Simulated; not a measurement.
# KBr: a closer look at a trial structure, part 2 of 2

This session takes a relaxed cell of KBr and sets out to see how the gap depends on the functional.

unnamed code; DFT PBE, scalar-relativistic, plane waves, PAW. Earlier steps stand in the parts before.

### 3 The same geometry with HSE06

File input.yaml:

```yaml
crystal:
  lattice:
    - [4.5689511518, 0.0, 0.0]
    - [0.0, 4.5689511518, 0.0]
    - [0.0, 0.0, 26.3069184]
  atoms:
    - { symbol: K, position: [0.5, 0.5, 0.3040775774] }
    - { symbol: Br, position: [0.0, 0.0, 0.304127449] }
  periodic: [true, true, false]
basis:
  ecutwfc: 420
kpoints:
  mp_grid: { grid: [4, 4, 1] }
  band_path:
    path: [[0.0, 0.0, 0.0], [0.0, 0.5, 0.0], [0.5, 0.5, 0.0], [0.0, 0.0, 0.0]]
    npoints: 4
hamiltonian:
  xc: hse06
scf:
  occupations: { method: gaussian, width: 0.02 }
output:
  forces: true
  stress: true
  eigenvalues: true
  populations: true
  dos: { projected: true, de: 0.02 }
  bader: false
  write_density: true
  write_potential: true
  elf: true
  volumetric_format: npy
```

Launch:

```bash
> dft run input.yaml --threads 1 --pin off --max-ram 2048MiB --backend cpu --events-out ev --progress --plain --runs-dir out
```

What it wrote:

```text
Warning: output.stress: scf.convergence.dr2_threshold = 1e-7 eV (the SCF's general default) is looser than the 2e-10 eV advised for a printed stress (1e-10 eV for each atom of the cell: 2). What an SCF threshold leaves in a stress goes as its square root, and in the free energy as the threshold itself, and one threshold admits the most on a small cell: of the crystals measured, under no hybrid functional and no lock of the moments, on runs that ended without the residual-converged pass, on stresses that held no estimate of that error, the worst erred by over 100 MPa in a component at 1e-7 eV an atom and by under 5 at 1e-10. Set scf.convergence.dr2_threshold to 2e-10 eV or tighter. The threshold is an SCF's pass mark: one that does not reach it within its budget of iterations ends unconverged, or closes short of it on a stop that the run arms, and scf.convergence.dr2_threshold's page says what that costs each kind of run
Warning: output.stress: scf.exx.energy_threshold = 1e-6 eV is looser than the 2e-8 eV advised for a stress under a hybrid functional (1e-8 eV for each atom of the cell: 2). Every SCF of the exchange loop can meet its threshold on dr2 while the loop round them stops early: no threshold on dr2 bounds what that leaves in the stress. Set scf.exx.energy_threshold to 2e-8 eV or tighter. The threshold is the loop's pass mark: a loop that does not reach it within its budget of cycles ends unconverged, and scf.exx.energy_threshold's page has the law
Warning: RAYON_NUM_THREADS=1 ignored (pool sized by the plan → 1); use --threads N
Engine: dft, x86_64-unknown-linux-gnu
Pseudopotentials: kind: paw
Pseudopotential: K, paw, valence charge 9, recommended cutoff 420 eV (normal), K.paw
Pseudopotential: Br, paw, valence charge 7, recommended cutoff 420 eV (normal), Br.paw
Functional definition: HSE06
  parameter a = 0.25
  parameter omega = 0.11/bohr
  exchange = pbe_x - a*pbe_x_sr(omega) + a*exact_x_sr(omega)
  correlation = pbe_c
Crystal: 2 atoms, lattice volume = 549.165 Å³
Basis set: ecut = 420 eV, 10759 PW (Γ), exchange–correlation on 64×64×360 points (8 copies of the dense FFT grid, shifted against one another)
Bands: 12, of which v1, the nominal top of the filled ones, is band 8 counted from 1 (7 counted from 0)
Symmetry: 8 space group operations
Space group: P4mm (ITA 99), of the structure as read, at distance tolerance 8.2e-5 Å
k-points: 6 of 16
Non-local potential: K, projectors of the file, l = 0: 3, l = 1: 2, l = 2: 2
Non-local potential: Br, projectors of the file, l = 0: 2, l = 1: 2, l = 2: 2
PAW form: soft (Blöchl's): semilocal exchange-correlation on the pseudo side does not see the compensation charge
PAW frozen core: K, regenerated for the run's functional, and the local potential with it (the file was generated under x = pbe(κ = 0.804, μ = 0.2195149727645171), c = pbe(β = 0.06672455060314922))
PAW frozen core: Br, regenerated for the run's functional, and the local potential with it (the file was generated under x = pbe(κ = 0.804, μ = 0.2195149727645171), c = pbe(β = 0.06672455060314922))
PAW one-centre angular grid: K, 110 points (default); XC on 64 Gauss nodes
PAW one-centre angular grid: Br, 110 points (default); XC on 64 Gauss nodes
Initial density: superposition of atomic densities (neutral atoms: chi_scale 0, normalization atom), corrected by the library's trained network
Initial wavefunctions: pseudopotential atomic-orbital guess
Functional: x = pbe(κ = 0.804, μ = 0.2195149727645171), c = pbe(β = 0.06672455060314922), warm-up for x = pbe(κ = 0.804, μ = 0.2195149727645171) + 0.25 (exact − pbe) at short range (hse, ω = 0.20786987370883472 Å⁻¹), c = pbe(β = 0.06672455060314922); HSE06 as pw.x's `hse` composes it (authors' and Libxc's form: `xc: wpbeh`)
SCF iter   1: F=—  HF=-4324.210437 eV  |F-HF|=—  |Δ(HF+E_count)|=         —  Δρ=6.27e-4  dr2=3.59e-3  ethr=1.77e-3  ⟨swp⟩=17.3  Hψ=498  notcnv=2
preconditioner: auto → none  [insulator: Δε(μ)=4.334 eV  Ē_g=13.299 eV  σ=0.020 eV  W_gap=1.00  n_scr=32 (ndim 8)  ℏωp=5.9 eV  f_vac=0.826  D(μ)=0.00/eV (n_scr^D=0)]
iter 2 solved again at ethr=1.01e-6 eV; its pass at ethr=2.24e-5 eV (dr2=1.62e-4 eV) is discarded
SCF iter   2: F=-4324.212107 eV  HF=-4324.211742 eV  |F-HF|=3.64e-4  |Δ(HF+E_count)|=   1.31e-3  Δρ=1.58e-4  dr2=1.50e-4  ethr=1.01e-6  ⟨swp⟩=4.0  Hψ=433  notcnv=0  defer=4
SCF 1 stopped early in 2 iterations: F = -4324.212107 eV  dr2 = 1.50e-4
Initial density: handed on by an earlier stage of this run
Initial wavefunctions: those handed on with the density
Functional: x = pbe(κ = 0.804, μ = 0.2195149727645171) + 0.25 (exact − pbe) at short range (hse, ω = 0.20786987370883472 Å⁻¹), c = pbe(β = 0.06672455060314922); HSE06 as pw.x's `hse` composes it (authors' and Libxc's form: `xc: wpbeh`)
Exchange kernel: α = 0.2500, screened, ω = 0.2079 Å⁻¹, Wigner–Seitz truncation, v(0) = 1044.2693 eV·Å³, q-mesh 4×4×1, nearest image of the exchange supercell L = 18.28 Å, pair-density grid 24×24×120, without the augmentation charges, whose exchange is taken in its separable form by FFT convolution over the k-point mesh (sized by the pseudopotential files, 32×32×180 at the most)
Frozen-core exchange: fock
SCF iter   1: F=—  HF=-4327.109810 eV  |F-HF|=—  |Δ(HF+E_count)|=         —  Δρ=1.10e-3  dr2=7.03e-3  ethr=9.39e-6  ⟨swp⟩=13.3  Hψ=444  notcnv=0
preconditioner: auto → none  [insulator: Δε(μ)=5.525 eV  Ē_g=14.884 eV  σ=0.020 eV  W_gap=1.00  n_scr=32 (ndim 8)  ℏωp=5.9 eV  f_vac=0.824  D(μ)=0.00/eV (n_scr^D=0)]
SCF iter   2: F=—  HF=-4327.107642 eV  |F-HF|=—  |Δ(HF+E_count)|=   2.17e-3  Δρ=4.61e-4  dr2=7.93e-4  ethr=9.39e-6  ⟨swp⟩=6.2  Hψ=228  notcnv=0
SCF iter   3: F=—  HF=-4327.109364 eV  |F-HF|=—  |Δ(HF+E_count)|=   1.72e-3  Δρ=1.82e-4  dr2=1.95e-4  ethr=4.01e-6  ⟨swp⟩=5.2  Hψ=228  notcnv=0  defer=1
SCF iter   4: F=—  HF=-4327.109313 eV  |F-HF|=—  |Δ(HF+E_count)|=   5.12e-5  Δρ=2.46e-5  dr2=4.98e-6  ethr=1.18e-6  ⟨swp⟩=4.5  Hψ=196  notcnv=0  defer=6
SCF iter   5: F=-4327.109332 eV  HF=-4327.109331 eV  |F-HF|=5.46e-7  |Δ(HF+E_count)|=   1.81e-5  Δρ=9.43e-6  dr2=7.58e-7  ethr=2.26e-8  ⟨swp⟩=4.5  Hψ=219  notcnv=0  defer=2
SCF 2 stopped early in 5 iterations: F = -4327.109332 eV  dr2 = 7.58e-7
  Residual-converged pass: ⟨swp⟩=5.0  Hψ=224  notcnv=0  max |occ|·‖R‖ = 5.8e-6 eV (tolerance 6.7e-6 eV)  dr2=7.55e-7  dr2_onsite=2.28e-8  max |Δocc| = 0.0e0
hybrid outer 1: dexx = +2.386e-3 eV, tail = 1.01e-5 eV
Exchange kernel: α = 0.2500, screened, ω = 0.2079 Å⁻¹, Wigner–Seitz truncation, v(0) = 1044.2693 eV·Å³, q-mesh 4×4×1, nearest image of the exchange supercell L = 18.28 Å, pair-density grid 24×24×120, without the augmentation charges, whose exchange is taken in its separable form by FFT convolution over the k-point mesh (sized by the pseudopotential files, 32×32×180 at the most)
Frozen-core exchange: fock
SCF iter   1: F=—  HF=-4327.109592 eV  |F-HF|=—  |Δ(HF+E_count)|=         —  Δρ=1.26e-5  dr2=2.53e-7  ethr=3.16e-7  ⟨swp⟩=9.7  Hψ=292  notcnv=0
preconditioner: auto → none  [insulator: Δε(μ)=5.443 eV  Ē_g=14.868 eV  σ=0.020 eV  W_gap=1.00  n_scr=32 (ndim 8)  ℏωp=5.9 eV  f_vac=0.827  D(μ)=0.00/eV (n_scr^D=0)]
SCF iter   2: F=—  HF=-4327.109592 eV  |F-HF|=—  |Δ(HF+E_count)|=   5.07e-8  Δρ=4.95e-6  dr2=4.26e-8  ethr=1.41e-9  ⟨swp⟩=3.0  Hψ=142  notcnv=0
SCF iter   3: F=-4327.109592 eV  HF=-4327.109592 eV  |F-HF|=3.09e-10  |Δ(HF+E_count)|=   3.67e-8  Δρ=4.90e-7  dr2=9.49e-10  ethr=2.49e-10  ⟨swp⟩=4.7  Hψ=192  notcnv=0  defer=13
SCF 3 converged in 3 iterations: F = -4327.109592 eV  dr2 = 9.49e-10
  Residual-converged pass: ⟨swp⟩=5.7  Hψ=237  notcnv=0  max |occ|·‖R‖ = 4.3e-7 eV (tolerance 4.4e-7 eV)  dr2=1.13e-9  dr2_onsite=7.46e-11  max |Δocc| = 0.0e0
hybrid outer 2: dexx = +1.420e-7 eV, tail = 6.48e-9 eV, Δε = 1.06e-3 eV (about 2.54e-5 eV left of the loop's levels), ΔF = 1.45e-3 eV/Å (tail 6.15e-4)
NSCF: frozen V_eff on 13 k-points
hybrid SCF converged: 2 outer / 8 inner (+2 warm-up), last move |dexx| = 1.42e-7 eV, tail = 6.48e-9 eV
Stability not checked: this state was not tested for a lower state beside it, because the functional holds exact exchange (a hybrid, or Hartree-Fock), whose exchange loop this test does not read (fock_operator; see scf.lower_state_search)
Free energy (F): -4327.109592 eV
Frozen-core exchange: fock
Harris-Foulkes:  -4327.109592 eV  (|F-HF|=3.09e-10)
Internal energy: -4327.109592 eV  (E = F + TS)
E sigma→0 (E₀):  -4327.109592 eV
Fermi energy:    -3.967218 eV
--- Per-component energies (eV) ---
  E_band       = -271.269020
  E_kinetic    = 387.626402
  E_local      = -7381.832231  (includes V_loc(G=0)·N_el)
  E_nonlocal   = 82.445225
  E_hartree    = 3487.702677
  E_xc         = -316.680037
  E_vxc        = -214.348993  (∫ρ·V_xc dr)
  E_exx        = -37.332182  (= α·E_x^exact, valence–valence)
  E_paw        = -3077.307659  (= ΣΔE_a)
  E_vpaw       = -45.900138  (= ΣTr[D̂ρ^β])
  E_aug_tail   = -0.000004  (compensation charges beyond the density's cutoff)
  E_ewald      = 2528.772555
  E_core_change = -0.504345  (= ΣΔE_core)
  E_smearing   = -0.000000  (= −TS)
  E_closure    = 0.000006  (closes the sum)
  Σ components = -4327.109592   (vs F -4327.109592, Δ=0.00e0)
--- Forces (eV/Å), atoms counted from 1 ---
  atom   1  K     -0.00000000     0.00000000     0.00079790
  atom   2  Br     0.00000000     0.00000000    -0.00081164
  max |Σ_I F_I| component: 1.37e-5 eV/Å
--- 2D stress c σ (N/m, compression-positive) ---
       -0.095456       0.000000       0.000000
        0.000000      -0.095456       0.000000
        0.000000       0.000000       0.000000
  P = ½ c Tr σ = -0.0955 N/m
--- Band table (eV; the first three rows and the last of 6) ---
  k-point 0: bands = ["-37.1055", "-19.7643", "-19.3213", "-19.2055", "-19.2055", "-6.9231", "-6.6889", "-6.6889", "-1.2456", "-0.2409", "0.2758", "0.5699"]
  k-point 1: bands = ["-37.1041", "-19.9667", "-19.3182", "-19.1967", "-18.9704", "-7.2028", "-6.8842", "-6.8047", "-0.6235", "0.1163", "0.7655", "0.9675"]
  k-point 2: bands = ["-37.1028", "-20.1015", "-19.3152", "-19.1878", "-18.8017", "-7.6354", "-6.9160", "-6.8443", "0.7716", "0.7775", "0.8263", "1.4918"]
  k-point 5: bands = ["-37.1005", "-19.6922", "-19.3107", "-19.2622", "-19.2622", "-7.2017", "-7.2017", "-6.6926", "1.3002", "1.3002", "1.3520", "2.8019"]
  the weakly bound empty levels are not read free of the cell's end (exact_exchange)
--- Löwdin populations: 2 sites ---
  site symbol       q [e]
     0      K      8.1984
     1     Br      7.7509
  spilling = 0.003169 (of n_electrons = 16.000000)
```

Wall time 4.1 min (1 thread of Intel Xeon at 2.60GHz (Ice Lake), shared host); peak memory 1.4 GiB.

Site by site:

```tsv
atom	Löwdin electrons
K1	8.20
Br2	7.75
```

bands.tsv at the labelled points (eV, zero at the valence-band top; the bands nearest the gap):

```tsv
point	band 6	band 7	band 8	band 9	band 10	band 11	band 12
Γ	-0.23	0.00	0.00	5.44	6.45	6.96	7.26
X	-0.95	-0.23	-0.15	7.46	7.47	7.52	8.18
M	-0.51	-0.51	0.00	7.99	7.99	8.04	9.49
Γ	-0.23	0.00	0.00	5.44	6.45	6.96	7.26
```

Highest filled and lowest empty level along the path:

```
distance (1/Å)  highest filled (eV)  lowest empty (eV)
          0.00                 0.00               5.44
          0.69                -0.15               7.46
          1.38                 0.00               7.99
          2.35                 0.00               5.44
```

Counts of states by energy window (eV from the valence-band top), total and by projection:

```
from  to  total  K 4s  Br 4p
  -7  -6   0.00  0.00   0.00
  -6  -5   0.00  0.00   0.00
  -5  -4   0.00  0.00   0.00
  -4  -3   0.00  0.00   0.00
  -3  -2   0.00  0.00   0.00
  -2  -1   0.00  0.00   0.00
  -1   0   5.97  0.10   5.79
   0   1   0.03  0.00   0.03
   1   2   0.00  0.00   0.00
   2   3   0.00  0.00   0.00
   3   4   0.00  0.00   0.00
   4   5   0.00  0.00   0.00
   5   6   0.21  0.16   0.00
   6   7   1.42  0.55   0.03
```

The solved bands begin to run out at 7.3 eV, so nothing above is shown.

A further 10 or so states lie below the table's range.

Density in a lattice plane of the grid's cell (edges 4.57 and 4.57 Å, at 0.304 of the third edge), which holds K and Br.

Ten even steps from ' ' (0.02 e/Å³) to '@' (4.15 e/Å³):
```
  ..::::::..                          ..::::::..
::::::::....                          ....::::::
::::::....                              ....::::
........                                  ......
                                                
                    ..........                  
                  ..::--==--::..                
                ..--++######++--..              
              ..::++%%@@@@@@%%++::..            
              ..--**%%@@@@@@%%**--..            
              ..::++%%@@@@@@%%++::..            
                ..--++######++--..              
                  ..::--==--::..                
                    ..........                  
                                                
........                                  ......
::::::....                              ....::::
::::::::....                          ....::::::
  ..::::::..                          ..::::::..
    ..::::..                          ..::::..  
```
Columns run along the first of these edges and rows up along the second, over one cell in 24 and 20 even steps from the bottom left corner. Atoms in the plane (fractional): K at (0.50, 0.50), Br at (0.00, 0.00).

ELF in the same plane.

Ten even steps from '0' (0.01) to '9' (0.88):
```
002799986310001368999720
347999975200000257999974
899999852000000025899999
999997520000100002579999
999874100134543100147899
887631002578987520013678
664200026899999862000246
221000268999999986200012
000000479998789997400000
000001589997679998510000
000000479998789997400000
221000268999999986200012
664200026899999862000246
887631002578987520013678
999874100134543100147899
999997520000100002579999
899999852000000025899999
347999975200000257999974
002799986310001368999720
001699987410001478999610
```
Columns run along the first of these edges and rows up along the second, over one cell in 24 and 20 even steps from the bottom left corner. Atoms in the plane (fractional): K at (0.50, 0.50), Br at (0.00, 0.00).

Both are smooth fields of the valence electrons: close to the nuclei they are not physical.

The highest ELF values outside the cores: 0.89 in the shell around Br, 0.9 Å from Br.

### 4 The levels side by side

```tsv
level	gap (eV)	gap less that of HSE06 (eV)	pressure (GPa)	CPU time	against the first
PBE	4.37	-1.07	n/a	41 s	× 1
r2SCAN	5.19	-0.25	n/a	76 s	× 1.8
HSE06	5.44	+0.00	n/a	4.1 min	× 6
```

All at the geometry relaxed with the first. Hybrids ran on coarser meshes and shorter paths, so their times and gaps are not like for like.

### 5 Band edges anywhere in the zone (r2SCAN)

File input.yaml:

```yaml
crystal:
  lattice:
    - [4.5689511518, 0.0, 0.0]
    - [0.0, 4.5689511518, 0.0]
    - [0.0, 0.0, 26.3069184]
  atoms:
    - { symbol: K, position: [0.5, 0.5, 0.3040775774] }
    - { symbol: Br, position: [0.0, 0.0, 0.304127449] }
basis:
  ecutwfc: 500
kpoints:
  mp_grid: { grid: [6, 6, 1] }
  band_path: { path: [VBM, CBM], npoints: 2 }
hamiltonian:
  xc: r2scan
scf:
  occupations: { method: gaussian, width: 0.02 }
output:
  forces: false
  stress: false
  eigenvalues: true
checkpoint:
  read: start.run
  write: ck
  compress: false
  write_wavefunctions: false
  write_every: 100000
```

Launch:

```bash
> dft run input.yaml --threads 1 --pin off --max-ram 2048MiB --backend cpu --events-out ev --progress --plain --runs-dir out
```

What it wrote:

```text
Error: checkpoint.read: <dir> was produced by a different calculation or on another build or machine — 1 mismatch(es) this run refuses; fix the input where a key sets what differs; a run that converges its own density can drop the seed; a resumed run is run again into a new directory:
  1. which lattice vectors repeat differs (saved: a slab whose third vector does not repeat, current: a crystal): the saved density was converged under other Coulomb terms
```

Run time: 0.22 s. Hardware: 1 thread of Intel Xeon at 2.60GHz (Ice Lake), shared host; peak memory 0.14 GiB.

start.run is the saved state of the run that this one goes on from.

The program refused the input.

### 6 Summary of results

The summary covers parts 1 to 2.

| quantity | value |
| --- | --- |
| gap (r2SCAN) | 5.19 eV, direct on the path |
| Bader charges (r2SCAN) | K +0.87, Br -0.87 e |
| gap (HSE06) | 5.44 eV, direct on the path |

In words: The gap runs from 4.37 eV with PBE to 5.44 eV with HSE06. Exact exchange in HSE06 widens it by 1.07 eV. HSE06 cost 6 times the CPU time of PBE on a shared host.
